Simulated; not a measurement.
# HfMnAl: the cost of one run

Method: DFT r2SCAN, scalar-relativistic, plane waves, PAW.

### 1 The system as given

Symmetry: Amm2, No. 38, orthorhombic system. The conventional cell has a = 8.404 Å, b = 5.254 Å, c = 9.057 Å, α = 90.00°, β = 90.00°, γ = 90.00°. Hf (site symmetry m) has 5 Mn at 2.95 to 3.10 Å and 7 Al at 3.07 to 3.10 Å and 4 Hf at 3.19 to 3.28 Å as nearest neighbours. Around Hf (site symmetry m) lie 7 Mn at 3.02 to 3.05 Å and 5 Al at 3.03 to 3.09 Å and 4 Hf at 3.06 to 3.22 Å. Around Mn (site symmetry mm2) lie 6 Al at 2.55 to 2.68 Å. Around Mn (site symmetry m) lie 4 Mn at 2.53 to 2.72 Å and 2 Al at 2.58 Å. Mn (site symmetry mm2) is surrounded by 4 Mn at 2.56 to 2.68 Å and 2 Al at 2.57 Å. Around Al (site symmetry m) lie 4 Mn at 2.57 to 2.63 Å and 2 Al at 2.66 Å. Al (site symmetry m) has 2 Mn at 2.55 to 2.68 Å and 4 Al at 2.55 to 2.70 Å as nearest neighbours.

As a file:

```cif
data_structure
_symmetry_space_group_name_H-M 'P 1'
_symmetry_Int_Tables_number 1
_cell_length_a 8.4037
_cell_length_b 5.2352
_cell_length_c 5.2352
_cell_angle_alpha 60.239
_cell_angle_beta 90.000
_cell_angle_gamma 90.000
_cell_volume 199.94
loop_
_atom_site_label
_atom_site_type_symbol
_atom_site_fract_x
_atom_site_fract_y
_atom_site_fract_z
_atom_site_occupancy
Hf1 Hf 0.19513 0.66767 0.66767 1
Hf2 Hf 0.31798 0.33116 0.33116 1
Hf3 Hf 0.68202 0.33116 0.33116 1
Hf4 Hf 0.80487 0.66767 0.66767 1
Mn1 Mn 0.00000 0.16953 0.16953 1
Mn2 Mn 0.50000 0.34488 0.82644 1
Mn3 Mn 0.50000 0.82644 0.34488 1
Mn4 Mn 0.50000 0.83083 0.83083 1
Al1 Al 0.25583 0.00198 0.00198 1
Al2 Al 0.74417 0.00198 0.00198 1
Al3 Al 0.00000 0.65619 0.17059 1
Al4 Al 0.00000 0.17059 0.65619 1
```

The structure comes from the Materials Project (structure only).

### 2 The base run

File input.yaml:

```yaml
crystal:
  lattice:
    - [8.40369386, 0.0, 0.0]
    - [0.0, 2.6270391996, 4.5283559649]
    - [0.0, -2.6270391996, 4.5283559649]
  atoms:
    - { symbol: Hf, position: [0.1951257, 0.6676719, 0.6676719], spin: -1.0 }
    - { symbol: Hf, position: [0.31798239, 0.33116109, 0.33116109], spin: -1.0 }
    - { symbol: Hf, position: [0.68201761, 0.33116109, 0.33116109], spin: -1.0 }
    - { symbol: Hf, position: [0.8048743, 0.6676719, 0.6676719], spin: -1.0 }
    - { symbol: Mn, position: [0.0, 0.16953017, 0.16953017], spin: 4.0 }
    - { symbol: Mn, position: [0.5, 0.34487816, 0.8264356], spin: 4.0 }
    - { symbol: Mn, position: [0.5, 0.8264356, 0.34487816], spin: 4.0 }
    - { symbol: Mn, position: [0.5, 0.83082936, 0.83082936], spin: 4.0 }
    - { symbol: Al, position: [0.25583184, 0.00198167, 0.00198167] }
    - { symbol: Al, position: [0.74416816, 0.00198167, 0.00198167] }
    - { symbol: Al, position: [0.0, 0.65618825, 0.1705921] }
    - { symbol: Al, position: [0.0, 0.1705921, 0.65618825] }
magnetization:
  spin_polarized: true
basis:
  ecutwfc: 500
  fft_grid_basis: typed
kpoints:
  mp_grid: { grid: [4, 8, 8] }
hamiltonian:
  xc: r2scan
  pseudopotentials: { kind: paw }
scf:
  occupations: { method: gaussian, width: 0.05 }
output:
  forces: true
  stress: true
  eigenvalues: true
  bader: true
  write_density: true
  volumetric_format: npy
  populations: true
  elf: true
```

Launch:

```console
$ dft run input.yaml --threads 4 --pin off --max-ram 8192MiB --backend cpu --events-out ev --progress --plain --runs-dir out
```

Q: Estimate wall time and peak memory on 4 threads of Arm Neoverse N1, shared host.

About 14 min, with a peak of 3 GiB.
